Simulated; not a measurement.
# GdCu2Si2 (ThCr2Si2 type): the equilibrium volume

At what volume is GdCu2Si2 (ThCr2Si2 type) free of pressure?

Computed with an electronic-structure code (DFT r²SCAN, scalar-relativistic, plane waves, PAW (the target; the first runs use scalar-relativistic PBE), unless a step's input says otherwise).

2 further runs of the same task are left out: 2 that didn't finish.

### Step 1. Starting point

Symmetry: I4/mmm, No. 139, tetragonal system. The conventional cell has a = 3.899 Å, b = 3.899 Å, c = 10.211 Å, α = 90.00°, β = 90.00°, γ = 90.00°. Gd (site symmetry 4/mmm) is surrounded by 8 Si at 3.04 Å and 8 Cu at 3.21 Å. Cu (site symmetry -4m2) is surrounded by 4 Si at 2.32 Å. Around Si (site symmetry 4mm) lie 4 Cu at 2.32 Å and 1 Si at 2.57 Å and 4 Gd at 3.04 Å.

As a file:

```
CELL_PARAMETERS angstrom
-1.94960 1.94960 5.10564
1.94960 -1.94960 5.10564
1.94960 1.94960 -5.10564
ATOMIC_POSITIONS crystal
Gd 0.00000 0.00000 0.00000
Cu 0.75000 0.25000 0.50000
Cu 0.25000 0.75000 0.50000
Si 0.37400 0.37400 0.00000
Si 0.62600 0.62600 0.00000
```

Starting moments: Gd 7.00 μB.

### Step 2. Relaxing cell and atoms (PBE, 8×8×8 mesh)

input.yaml reads:

```yaml
crystal:
  lattice:
    - [-1.9496016975, 1.9496016975, 5.105640089]
    - [1.9496016975, -1.9496016975, 5.105640089]
    - [1.9496016975, 1.9496016975, -5.105640089]
  atoms:
    - { symbol: Gd, position: [0.0, 0.0, 0.0], spin: 7.0 }
    - { symbol: Cu, position: [0.75, 0.25, 0.5] }
    - { symbol: Cu, position: [0.25, 0.75, 0.5] }
    - { symbol: Si, position: [0.374, 0.374, 0.0] }
    - { symbol: Si, position: [0.626, 0.626, 0.0] }
basis:
  ecutwfc: 420
  ecutrho_ratio: 4
kpoints:
  mp_grid: { grid: [8, 8, 8] }
hamiltonian:
  xc: pbe
scf:
  occupations: { method: gaussian, width: 0.05 }
output:
  forces: true
  stress: true
  eigenvalues: true
  populations: true
magnetization:
  spin_polarized: true
relax:
  f_tol: 0.03
  max_steps: 60
  cell: { stress_tol: 0.3 }
```

Run with:

```bash
$ dft run input.yaml --threads 4 --pin off --max-ram 8192MiB --backend cpu --events-out ev --progress --plain --runs-dir out
```

Output:

```text
Warning: RAYON_NUM_THREADS=4 ignored (pool sized by the plan → 4); use --threads N
basis.fft_grid_basis auto: the FFT boxes are laid along the combinations [[1, 0, 1], [0, 1, 1], [0, 0, 1]] of the cell's own vectors, 3.899, 3.899 and 5.803 Å long. The dense box has 27×27×40 points. Along the cell's own vectors, as sized, it would have 40×40×40, 2.19 times as many. Of the 16 symmetry operations that the crystal satisfies within crystal.symmetry.tolerance (time reversal apart; of a slab, those that keep its plane) the dense box along the cell's own vectors carries 16, and the one as laid loses 12 of those. basis.fft_grid_basis: typed keeps the cell's own vectors: state it where this run's energies or levels are differenced outside the engine with another run's, or held beside a run that keeps those vectors.
Gd: projections on atomic orbitals take those of the free atom [Kr 4d10] 4f7 5s2 5p6 5d1 6s2, of charge +0.00 (hamiltonian.pseudopotentials.projection_atoms); the dataset's partial waves leave at most 2.5e-4 of an orbital's norm unspanned inside its sphere
Engine: dft, aarch64-unknown-linux-gnu
Pseudopotentials: kind: paw
Pseudopotential: Gd, paw, valence charge 18, recommended cutoff 420 eV (normal), Gd.paw
Pseudopotential: Cu, paw, valence charge 19, recommended cutoff 420 eV (normal), Cu.paw
Pseudopotential: Si, paw, valence charge 4, recommended cutoff 420 eV (normal), Si.paw
Functional definition: PBE
  parameter kappa = 0.804
  parameter beta = 0.06672455060314922
  exchange = pbe_x(kappa = kappa, mu = beta*pi^2/3)
  correlation = pbe_c(beta = beta)
Crystal: 5 atoms, lattice volume = 77.625 Å³
Basis set: ecut = 420 eV, 1549 PW (Γ), FFT grids on a1+a3, a2+a3, a3, exchange–correlation on 54×54×80 points (8 copies of the dense FFT grid, shifted against one another)
Bands: 43, of which v1, the nominal top of the filled ones, is band 32 counted from 1 (31 counted from 0)
Symmetry: 16 space group operations
Space group: I4/mmm (ITA 139), of the structure as read, at distance tolerance 4.3e-5 Å
Magnetic group: BNS 139.531 (UNI 1191), of the structure as read, at distance tolerance 4.3e-5 Å
k-points: 59 of 512
Non-local potential: Gd, projectors of the file, l = 0: 3, l = 1: 2, l = 2: 2, l = 3: 3
Non-local potential: Cu, projectors of the file, l = 0: 3, l = 1: 2, l = 2: 3, l = 3: 1
Non-local potential: Si, projectors of the file, l = 0: 2, l = 1: 2, l = 2: 2
PAW form: soft (Blöchl's): semilocal exchange-correlation on the pseudo side does not see the compensation charge
PAW one-centre angular grid: Gd, 590 points (default); XC on 64 Gauss nodes
PAW one-centre angular grid: Cu, 590 points (default); XC on 64 Gauss nodes
PAW one-centre angular grid: Si, 110 points (default); XC on 64 Gauss nodes
Initial density: superposition of atomic densities (chi_scale 0.1, normalization cell, long waves kept (reshape's long-wave potential 0.00 eV rms))
Starting moments: Σ|m| = 7 μB on 1 of 5 sites
Initial wavefunctions: pseudopotential atomic-orbital guess
Functional: x = pbe(κ = 0.804, μ = 0.2195149727645171), c = pbe(β = 0.06672455060314922)
SCF iter   1: F=—  HF=-23876.759614 eV  |F-HF|=—  |Δ(HF+E_count)|=         —  Δρ=3.32e-1 (↑3.32e-1 ↓3.32e-1)  dr2=3.15e2  dr2_m=1.38e-2  M=6.823 μB ∫|m|=7.095 μB  β_m=0.30  ethr=3.10e-3  ⟨swp⟩=6.6  Hψ=19589  notcnv=0
Mixer restart at iter 1: flushing history
preconditioner: auto → Kerker (q_TF=auto, 2.642 Å⁻¹)  [metal: Δε(μ)=0.007 eV  Ē_g=8.319 eV  σ=0.050 eV  W_gap=0.08  n_scr=32 (ndim 8)  ℏωp=28.6 eV  f_vac=0.000  D(μ)=5.28/eV (n_scr^D=60)]
spin=Collinear: Kerker preconditioning applied to the charge; magnetization (m = ρ↑ − ρ↓) channel mixes plain (no charge-response kernel on spin).
SCF iter   2: F=—  HF=-23869.370550 eV  |F-HF|=—  |Δ(HF+E_count)|=    7.39e0  Δρ=1.40e-1 (↑1.39e-1 ↓1.40e-1)  dr2=2.82e1  dr2_m=6.96e-2  M=6.828 μB ∫|m|=6.976 μB  β_m=0.26  ethr=3.10e-3  ⟨swp⟩=4.0  Hψ=17091  notcnv=0  defer=372
SCF iter   3: F=—  HF=-23857.562547 eV  |F-HF|=—  |Δ(HF+E_count)|=    1.18e1  Δρ=4.26e-2 (↑4.05e-2 ↓4.26e-2)  dr2=2.06e0  dr2_m=5.55e-2  M=6.852 μB ∫|m|=6.978 μB  β_m=0.40  ethr=3.10e-3  ⟨swp⟩=3.1  Hψ=13589  notcnv=0  defer=401
SCF iter   4: F=—  HF=-23856.949733 eV  |F-HF|=—  |Δ(HF+E_count)|=   6.13e-1  Δρ=2.60e-2 (↑2.33e-2 ↓2.60e-2)  dr2=2.36e0  dr2_m=3.02e-2  M=6.923 μB ∫|m|=7.026 μB  β_m=0.62  ethr=3.10e-3  ⟨swp⟩=3.0  Hψ=11290  notcnv=0  defer=429
SCF iter   5: F=—  HF=-23857.212487 eV  |F-HF|=—  |Δ(HF+E_count)|=   2.63e-1  Δρ=3.23e-2 (↑2.81e-2 ↓3.23e-2)  dr2=1.98e0  dr2_m=1.08e-2  M=6.985 μB ∫|m|=7.128 μB  β_m=0.76  ethr=3.10e-3  ⟨swp⟩=2.3  Hψ=9055  notcnv=0  defer=420
SCF iter   6: F=—  HF=-23857.100547 eV  |F-HF|=—  |Δ(HF+E_count)|=   1.12e-1  Δρ=2.10e-2 (↑2.10e-2 ↓2.07e-2)  dr2=1.11e0  dr2_m=2.61e-3  M=6.994 μB ∫|m|=7.149 μB  β_m=0.84  ethr=3.10e-3  ⟨swp⟩=1.5  Hψ=6146  notcnv=0  defer=419
SCF iter   7: F=—  HF=-23857.029517 eV  |F-HF|=—  |Δ(HF+E_count)|=   7.10e-2  Δρ=1.37e-2 (↑1.37e-2 ↓1.31e-2)  dr2=5.29e-1  dr2_m=8.50e-4  M=7.008 μB ∫|m|=7.166 μB  β_m=0.69  ethr=1.73e-3  ⟨swp⟩=2.0  Hψ=5913  notcnv=0  defer=430
SCF iter   8: F=—  HF=-23856.987209 eV  |F-HF|=—  |Δ(HF+E_count)|=   4.23e-2  Δρ=8.36e-3 (↑8.36e-3 ↓8.14e-3)  dr2=2.30e-1  dr2_m=1.17e-4  M=7.015 μB ∫|m|=7.173 μB  β_m=0.53  ethr=8.26e-4  ⟨swp⟩=2.0  Hψ=6475  notcnv=0  defer=433
SCF iter   9: F=—  HF=-23856.962321 eV  |F-HF|=—  |Δ(HF+E_count)|=   2.49e-2  Δρ=4.45e-3 (↑4.28e-3 ↓4.45e-3)  dr2=6.36e-2  dr2_m=9.80e-5  M=7.017 μB ∫|m|=7.172 μB  β_m=0.48  ethr=3.59e-4  ⟨swp⟩=2.0  Hψ=6238  notcnv=0  defer=440
SCF iter  10: F=—  HF=-23856.953237 eV  |F-HF|=—  |Δ(HF+E_count)|=   9.08e-3  Δρ=7.77e-4 (↑6.41e-4 ↓7.77e-4)  dr2=1.88e-3  dr2_m=1.07e-5  M=7.023 μB ∫|m|=7.175 μB  β_m=0.62  ethr=9.95e-5  ⟨swp⟩=2.1  Hψ=6567  notcnv=0  defer=441
SCF iter  11: F=—  HF=-23856.953046 eV  |F-HF|=—  |Δ(HF+E_count)|=   1.90e-4  Δρ=1.87e-4 (↑1.87e-4 ↓1.59e-4)  dr2=5.16e-5  dr2_m=5.50e-7  M=7.022 μB ∫|m|=7.175 μB  β_m=0.81  ethr=2.94e-6  ⟨swp⟩=2.1  Hψ=7039  notcnv=0  defer=439
SCF iter  12: F=—  HF=-23856.953070 eV  |F-HF|=—  |Δ(HF+E_count)|=   2.37e-5  Δρ=4.39e-5 (↑3.36e-5 ↓4.39e-5)  dr2=6.11e-6  dr2_m=6.89e-8  M=7.022 μB ∫|m|=7.175 μB  β_m=0.89  ethr=8.06e-8  ⟨swp⟩=2.0  Hψ=7691  notcnv=0  defer=439
SCF iter  13: F=—  HF=-23856.953071 eV  |F-HF|=—  |Δ(HF+E_count)|=   1.25e-6  Δρ=5.56e-5 (↑5.19e-5 ↓5.56e-5)  dr2=6.65e-6  dr2_m=1.08e-8  M=7.022 μB ∫|m|=7.175 μB  β_m=0.72  ethr=9.54e-9  ⟨swp⟩=2.0  Hψ=8669  notcnv=0  defer=439
SCF iter  14: F=—  HF=-23856.953070 eV  |F-HF|=—  |Δ(HF+E_count)|=   1.41e-6  Δρ=8.64e-6 (↑8.01e-6 ↓8.64e-6)  dr2=3.29e-7  dr2_m=1.02e-9  M=7.022 μB ∫|m|=7.175 μB  β_m=0.86  ethr=9.54e-9  ⟨swp⟩=2.0  Hψ=6739  notcnv=0  defer=439
SCF iter  15: F=-23856.953070 eV  HF=-23856.953070 eV  |F-HF|=4.26e-8  |Δ(HF+E_count)|=   5.40e-8  Δρ=3.87e-6 (↑3.32e-6 ↓3.87e-6)  dr2=4.75e-8  dr2_m=4.72e-10  M=7.022 μB ∫|m|=7.175 μB  ethr=1.56e-10  ⟨swp⟩=10.3  Hψ=24978  notcnv=0
SCF 1 converged in 15 iterations: F = -23856.953070 eV  dr2 = 4.75e-8
relax step   1: F+E_penalty+E_count = -23856.95306982 eV  Δ(F+E_penalty+E_count) = +0.000e0 eV  max|allowed force component| = 1.532e0 eV/Å  Δτ_max = 0.0000 Å  P = +5.059 GPa  Ω = 77.625 Å³  (15 SCF iters, dr2 threshold 1.00e-7 eV, accepted)
[... 18 lines left out ...]
relax step   2: F+E_penalty+E_count = -23857.15567235 eV  Δ(F+E_penalty+E_count) = -2.026e-1 eV  max|allowed force component| = 6.276e-1 eV/Å  Δτ_max = 0.0408 Å  P = +2.964 GPa  Ω = 78.396 Å³  energy of the carried Pulay correction = -2.843e-4 eV  (9 SCF iters, dr2 threshold 5.00e-7 eV, accepted)
[... 15 lines left out ...]
relax step   3: F+E_penalty+E_count = -23857.19075025 eV  Δ(F+E_penalty+E_count) = -3.508e-2 eV  max|allowed force component| = 6.165e-2 eV/Å  Δτ_max = 0.0269 Å  P = +0.146 GPa  Ω = 80.164 Å³  energy of the carried Pulay correction = -9.266e-4 eV  (9 SCF iters, dr2 threshold 5.00e-7 eV, accepted)
[... 14 lines left out ...]
relax step   4: F+E_penalty+E_count = -23857.19235113 eV  Δ(F+E_penalty+E_count) = -1.601e-3 eV  max|allowed force component| = 2.339e-2 eV/Å  Δτ_max = 0.0062 Å  P = -0.072 GPa  Ω = 80.280 Å³  energy of the carried Pulay correction = -9.680e-4 eV  (8 SCF iters, dr2 threshold 5.00e-7 eV, accepted)
[... 12 lines left out ...]
relax step   5: F+E_penalty+E_count = -23857.19355821 eV  Δ(F+E_penalty+E_count) = -1.207e-3 eV  max|allowed force component| = 2.308e-2 eV/Å  Δτ_max = 0.0000 Å  P = -0.054 GPa  Ω = 80.280 Å³  stress off target by 1.12e-1 GPa  SCF on the basis re-selected at this cell (its energy is not comparable with the rows above)  (7 SCF iters)
basis re-selected at this cell: Δ(F+E_penalty+E_count) = -1.207e-3 eV, ΔP = +0.017 GPa vs the last step (what re-selecting the basis moved, of the pressure what is left beyond the Pulay correction that the steps carried, after the strain that the cell walked since its last selection, with what the two solves' SCF thresholds leave and, on support functions, any second-order correction that the steps lacked; it is no measure of the basis error at this ecutwfc). This SCF's stress stands 1.12e-1 GPa from its target on what of the cell is left free (relax.cell.stress_tol is 3.00e-1 GPa) and its largest allowed force component is 2.31e-2 eV/Å (relax.f_tol is 3.00e-2 eV/Å): within both
SCF converged after 7 iterations
Magnetization: 6.9468 μB (35.4734 up, 28.5266 down)
Absolute magnetization: 7.1572 μB (∫|ρ↑−ρ↓|, with the PAW one-centre terms)
Spin contamination: 0.0908 ħ² per cell (⟨S²⟩ above its minimum at these occupations)
Per-site moments (μB) at R_I (Å): [(6.9524769645076185, 1.2685561103124587), (-0.01174851885884524, 0.9881544985399325), (-0.01174851885884473, 0.9881544985399325), (-0.02183196914328986, 0.9761986790870699), (-0.02183196914328958, 0.9761986790870699)]
Free energy (F): -23857.193558 eV
Harris-Foulkes:  -23857.193558 eV  (|F-HF|=2.47e-10)
Internal energy: -23857.190281 eV  (E = F + TS)
E sigma→0 (E₀):  -23857.191920 eV
Entropy (-TS):   -0.003277 eV (-0.655 meV/atom)
Fermi energy:    13.797300 eV
--- Per-component energies (eV) ---
  E_band       = -794.915034
  E_kinetic    = 1086.677869
  E_local      = -12554.651981  (includes V_loc(G=0)·N_el)
  E_nonlocal   = 1112.000991
  E_hartree    = 5572.493676
  E_xc         = -526.733788
  E_vxc        = -582.993037  (∫ρ·V_xc dr)
  E_paw        = -10794.325649  (= ΣΔE_a)
  E_vpaw       = -1000.937173  (= ΣTr[D̂ρ^β])
  E_aug_tail   = 0.000648  (compensation charges beyond the density's cutoff)
  E_ewald      = -7752.652046
  E_smearing   = -0.003277  (= −TS)
  E_closure    = -0.000000  (closes the sum)
  Σ components = -23857.193558   (vs F -23857.193558, Δ=0.00e0)
--- Forces (eV/Å), atoms counted from 1 ---
  atom   1  Gd    -0.00000000    -0.00000000    -0.00000000
  atom   2  Cu     0.00000000     0.00000000     0.00000000
  atom   3  Cu    -0.00000000    -0.00000000    -0.00000000
  atom   4  Si     0.00000000     0.00000000     0.02307831
  atom   5  Si    -0.00000000     0.00000000    -0.02307831
  max |Σ_I F_I| component: 8.67e-17 eV/Å
--- Stress (GPa, compression-positive) ---
       -0.111598      -0.000000       0.000000
       -0.000000      -0.111598      -0.000000
        0.000000      -0.000000       0.060213
  P = ⅓ Tr σ = -0.0543 GPa (-0.543 kbar)
--- Band table (eV; the first three rows and the last of 118) ---
  k-point 0 ↑: bands = ["-99.5585", "-99.5566", "-56.9355", "-56.9330", "-56.9166", "-56.9166", "-56.9022", "-56.9022", "-31.0106", "-8.4927", "-8.4043", "-8.4043", "2.6896", "6.8786", "7.6466", "9.2420", "9.2420", "9.3971", "9.4457", "9.4457", "9.4832", "9.4895", "9.5768", "9.7053", "9.7053", "10.2992", "10.3431", "10.3431", "10.5359", "10.6850", "10.7431", "11.1606", "11.9384", "11.9384", "12.8031", "14.6680", "14.6680", "16.2390", "16.2494", "17.4454", "17.7297", "17.9527", "18.9672"]
[... 3 lines left out ...]
--- Relaxed structure (4 steps of the walk, 4 accepted, 1 SCFs on fresh bases) ---
  F+E_penalty+E_count = -23857.19355821 eV   max|allowed force component| = 2.308e-2 eV/Å   (the final SCF, on the basis selected at the relaxed cell)
  cell:  # Å, volume = 80.2796 Å³
    - [-2.0071450989642035, 2.0071450989642035, 4.98181557784805]
    - [2.0071450989642035, -2.0071450989642035, 4.98181557784805]
    - [2.0071450989642035, 2.0071450989642035, -4.98181557784805]
  atoms:
    - { symbol: Gd, position: [-2.718128886075199e-19, -2.7181288860752007e-19, 1.0704369273744234e-34] }
    - { symbol: Cu, position: [0.75, 0.25000000000000006, 0.5] }
    - { symbol: Cu, position: [0.25000000000000006, 0.75, 0.5] }
    - { symbol: Si, position: [0.3812409745326952, 0.3812409745326952, 1.3457172543306446e-33] }
    - { symbol: Si, position: [0.6187590254673049, 0.6187590254673049, 1.4670650735260715e-33] }
--- Löwdin populations: 5 sites ---
  site symbol       q [e]    m [muB]
     0     Gd     17.9092     7.0783
     1     Cu     18.3231    -0.0100
     2     Cu     18.3231    -0.0100
     3     Si      4.5201    -0.0528
     4     Si      4.5201    -0.0528
  spilling = 0.006319 (of n_electrons = 64.000000)
```

It took 41 s on 4 threads of Arm Neoverse V2, shared host; peak memory 0.67 GiB.

The steps of the relaxation:

```
step  energy from step 1 (meV/atom)  largest force component (eV/Å)  pressure (GPa)  volume (Å³/atom)
   1                            0.0                           1.532            5.06            15.525
   2                          -40.5                           0.628            2.96            15.679
   3                          -47.5                           0.062            0.15            16.033
   4                          -47.9                           0.023           -0.07            16.056
   5                          -48.1                           0.023           -0.05            16.056
```

Step 1 is the start. Step 5 repeats the geometry before it on a plane-wave basis chosen anew for the final cell, which shifts the energy by -0.2 meV/atom.

This gives: volume 16.056 Å³/atom, pressure -0.05 GPa, metallic, moments in the atoms' spheres Gd 6.95 μB.

(Continued in part 2 of 4.)
